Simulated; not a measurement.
# ErNb2: what a guessed cell relaxes into, part 2 of 2

Where does this trial cell of ErNb2 go when cell and atoms are let free?

DFT PBE, scalar-relativistic, plane waves, PAW; 4f electrons in the core of a trivalent norm-conserving potential. The steps go on from the part before.

### 4 Spin check on a coarse mesh

input.yaml reads:

```yaml
crystal:
  lattice:
    - [3.3111905636, 0.0, 0.0]
    - [-1.6555952818, 2.8675751448, 0.0]
    - [0.0, 0.0, 6.9800392894]
  atoms:
    - { symbol: Er, position: [0.0, 0.0, 0.0] }
    - { symbol: Nb, position: [0.3333333333, 0.6666666667, 0.3674077683], spin: 1.0 }
    - { symbol: Nb, position: [0.6666666667, 0.3333333333, 0.6325922317], spin: 1.0 }
basis:
  ecutwfc: 770
kpoints:
  mp_grid: { grid: [6, 6, 4] }
hamiltonian:
  xc: pbe
  pseudopotentials:
    kind: paw
    paw: { Er: "pseudopotentials/pbe/nc/lanthanide_3plus/Er.nc.paw" }
scf:
  occupations: { method: gaussian, width: 0.1 }
  lower_state_search: "off"
output:
  forces: true
  stress: true
  eigenvalues: true
  populations: true
magnetization:
  spin_polarized: true
```

Run with:

```bash
$ dft run input.yaml --threads 1 --pin off --max-ram 2560MiB --backend cpu --events-out ev --progress --plain --runs-dir out
```

What it wrote, shortened:

```text
[...]
SCF converged after 15 iterations
Magnetization: -0.0000 μB (18.5000 up, 18.5000 down)
Absolute magnetization: 0.0000 μB (∫|ρ↑−ρ↓|, with the PAW one-centre terms)
Spin contamination: 0.0000 ħ² per cell (⟨S²⟩ above its minimum at these occupations)
Per-site moments (μB) at R_I (Å): [(-4.843129212401346e-6, 1.3194473397750501), (5.99429410552178e-8, 1.0976573441683704), (5.994294095356687e-8, 1.0976573441683704)]
Free energy (F): -10331.904110 eV
[...]
E sigma→0 (E₀):  -10331.896125 eV
Entropy (-TS):   -0.015969 eV (-5.323 meV/atom)
Fermi energy:    14.338053 eV
[...]
--- Forces (eV/Å), atoms counted from 1 ---
  atom   1  Er     0.00000000     0.00000000     0.00000000
  atom   2  Nb     0.00000000    -0.00000000    -0.03950991
  atom   3  Nb    -0.00000000     0.00000000     0.03950991
[...]
--- Stress (GPa, compression-positive) ---
       -0.387909       0.000000       0.000000
        0.000000      -0.387909      -0.000000
        0.000000       0.000000      -0.356068
  P = ⅓ Tr σ = -0.3773 GPa (-3.773 kbar)
--- Band table (eV; the first three rows and the last of 48) ---
  k-point 0 ↑: bands = ["-40.1090", "-39.7657", "-35.9520", "-16.5733", "-16.0834", "-16.0834", "-15.6675", "-15.6675", "-15.5634", "-9.8538", "-9.4821", "-9.4821", "8.6413", "11.1191", "11.3931", "13.6475", "13.6475", "13.9326", "13.9326", "14.3276", "16.2380", "16.2380", "16.4521", "17.6821"]
[...]
--- Löwdin populations: 3 sites ---
  site symbol       q [e]    m [muB]
     0     Er     10.9748    -0.0000
     1     Nb     12.9569    -0.0000
     2     Nb     12.9569    -0.0000
  spilling = 0.003012 (of n_electrons = 37.000000)
```

Wall time 37 s (1 thread of Intel Xeon at 2.50GHz (Skylake/Cascade Lake), shared host); peak memory 0.48 GiB.

By site:

```csv
atom,Löwdin electrons
Er1,10.97
Nb2,12.96
Nb3,12.96
```

The same cell is solved with trial moments on Nb. The largest site moment that stays is 0.00 μB and the cell's total 0.00 μB. The workflow keeps spin only above 0.25 μB on a site, so the next run goes without spin.

### 5 Final relaxation

The end of the coarse run is made exact in the group found at a tolerance of 0.06 Å and reduced to its primitive cell.

input.yaml reads:

```yaml
crystal:
  lattice:
    - [3.3111905636, 0.0, 0.0]
    - [-1.6555952818, 2.8675751448, 0.0]
    - [0.0, 0.0, 6.9800392894]
  atoms:
    - { symbol: Er, position: [0.0, 0.0, 0.0] }
    - { symbol: Nb, position: [0.3333333333, 0.6666666667, 0.3674077683] }
    - { symbol: Nb, position: [0.6666666667, 0.3333333333, 0.6325922317] }
basis:
  ecutwfc: 770
kpoints:
  mp_grid: { grid: [18, 18, 8] }
hamiltonian:
  xc: pbe
  pseudopotentials:
    kind: paw
    paw: { Er: "pseudopotentials/pbe/nc/lanthanide_3plus/Er.nc.paw" }
scf:
  occupations: { method: gaussian, width: 0.1 }
output:
  forces: true
  stress: true
  eigenvalues: true
  write_density: true
  write_potential: true
  elf: true
  volumetric_format: npy
relax:
  adjacent_minimum: "off"
  f_tol: 0.01
  max_steps: 80
  cell: { stress_tol: 0.05 }
```

Run with:

```bash
$ dft run input.yaml --threads 1 --pin off --max-ram 2560MiB --backend cpu --events-out ev --progress --plain --runs-dir out
```

What it wrote, shortened:

```text
Warning: RAYON_NUM_THREADS=1 ignored (pool sized by the plan → 1); use --threads N
Er: read from a norm-conserving record beside PAW files; such a site has no one-centre terms, and under a hybrid no exact exchange with its core (scaled_semilocal), whatever hamiltonian.pseudopotentials.frozen_core_exchange says
[...]
[... 4 set-up lines as earlier in the session ...]
[...]
Crystal: 3 atoms, lattice volume = 66.276 Å³
Basis set: ecut = 770 eV, 3289 PW (Γ), exchange–correlation on 60×60×128 points (8 copies of the dense FFT grid, shifted against one another)
Bands: 23, of which v1, the nominal top of the filled ones, is band 19 counted from 1 (18 counted from 0)
[... 1 set-up line as earlier in the session ...]
[...]
--- Stress (GPa, compression-positive) ---
        0.004119       0.000000       0.000000
       -0.000000       0.004119       0.000000
        0.000000       0.000000       0.000615
  P = ⅓ Tr σ = 0.0030 GPa (0.030 kbar)
--- Band table (eV; the first three rows and the last of 266) ---
[... band rows left out ...]
[...]
--- Relaxed structure (4 steps of the walk, 4 accepted, 1 SCFs on fresh bases) ---
  F+E_penalty+E_count = -10331.90226285 eV   max|allowed force component| = 2.616e-3 eV/Å   (the final SCF, on the basis selected at the relaxed cell)
  cell:  # Å, volume = 65.5569 Å³
    - [3.3102574668709797, 0.0, -2.5917759846127982e-18]
    - [-1.6551287334354898, 2.866767059377393, 1.2958879923064018e-18]
    - [-5.463502584522474e-18, -3.3218452957752314e-34, 6.908189986605951]
  atoms:
    - { symbol: Er, position: [4.323931416061807e-35, -2.9849919215438857e-35, 8.2842106567661e-20] }
    - { symbol: Nb, position: [0.33333333333333326, 0.6666666666666665, 0.36640521380075314] }
    - { symbol: Nb, position: [0.6666666666666666, 0.33333333333333326, 0.6335947861992467] }
```

It took 10 min on 1 thread of Intel Xeon at 2.50GHz (Skylake/Cascade Lake), shared host; peak memory 0.98 GiB.

Step by step:

```
step  E - E(step 1) (eV/cell)  largest force component (eV/Å)  pressure (GPa)  volume (Å³)
   1                   0.0000                          0.0357           -0.82        66.28
   2                  -0.0022                          0.0130            0.72        65.00
   3                  -0.0035                          0.0048           -0.08        65.61
   4                  -0.0035                          0.0026            0.00        65.56
   5                  -0.0035                          0.0026            0.00        65.56
```

Step 1 is the start. Step 5 repeats the geometry before it on a plane-wave basis chosen anew for that cell, so its energy need not be comparable with the rows above.

|  | before | after | change |
| --- | --- | --- | --- |
| a (Å) | 3.311 | 3.310 | 0.0 % |
| b (Å) | 3.311 | 3.310 | 0.0 % |
| c (Å) | 6.980 | 6.908 | -1.0 % |
| volume (Å³/atom) | 22.09 | 21.85 | -1.1 % |
| shortest distance (Å) | 2.661 | 2.657 | -0.2 % |
| space group (0.01 Å) | P-3m1 | P-3m1 | same |

Forces and stress were held to the start's 12 operations: a distortion of lower symmetry was not tested.

Density in a lattice plane of the grid's cell (edges 3.31 and 6.91 Å, at 0.333 of the third edge), which holds Nb.

Ten even steps from '0' (0.11 e/Å³) to '9' (5.12 e/Å³):
```
000000000000
000000000000
000000000000
000000000000
000000122210
000001478741
000002799972
000002699962
000001356531
000000011100
000000000000
001000000000
001100000000
000000000000
000000000000
000000000000
000000000000
000000000000
000000000000
011000000000
```
Columns run along the first of these edges and rows up along the second, over one cell in 12 and 20 even steps from the bottom left corner. Atoms in the plane (fractional): Nb at (0.67, 0.63).

ELF in the same plane.

Values, 12 rows by 6 columns:
```
0.15 0.22 0.14 0.33 0.57 0.33
0.24 0.19 0.24 0.28 0.26 0.28
0.22 0.38 0.22 0.40 0.57 0.40
0.17 0.33 0.20 0.74 0.40 0.75
0.20 0.40 0.22 0.71 0.58 0.72
0.32 0.26 0.31 0.30 0.36 0.30
0.20 0.22 0.22 0.35 0.38 0.36
0.17 0.38 0.20 0.27 0.48 0.27
0.22 0.26 0.22 0.36 0.52 0.37
0.24 0.19 0.24 0.45 0.58 0.44
0.15 0.26 0.14 0.23 0.44 0.23
0.27 0.51 0.25 0.19 0.44 0.19
```
Columns run along the first of these edges and rows up along the second, over one cell in 6 and 12 even steps from the bottom left corner. Atoms in the plane (fractional): Nb at (0.67, 0.63).

Both are smooth fields of the valence electrons: close to the nuclei they are not physical.

Maxima of ELF outside the ion cores: 0.59 between the atoms, 2.2 Å from Er.

### 6 Outcome

What follows sums up all 2 parts. Changes of volume or cell count from the first structure of part 1.

| quantity | value |
| --- | --- |
| symmetry at the end (tolerance 0.05 Å) | space group P-3m1 (No. 164) |
| conventional cell | a = 3.310 Å, b = 3.310 Å, c = 6.908 Å, α = 90.00°, β = 90.00°, γ = 120.00° |
| volume | 21.85 Å³/atom |
| energy over the elements | +0.36 eV/atom |
| gap on the mesh | none (metal) |

The space group P-3m1 (No. 164) is kept, and the volume per atom grows by 35.7 % from the first guess. The formation energy is positive, so the separate elements lie lower. No finished test with a distortion of lower symmetry is shown, so the end may be a saddle point. Spin-orbit coupling is left out for Er. The lanthanide's 4f electrons sit in the core of its potential, so it is trivalent by construction and shows no f bands or moments. Other magnetic orders were not searched.

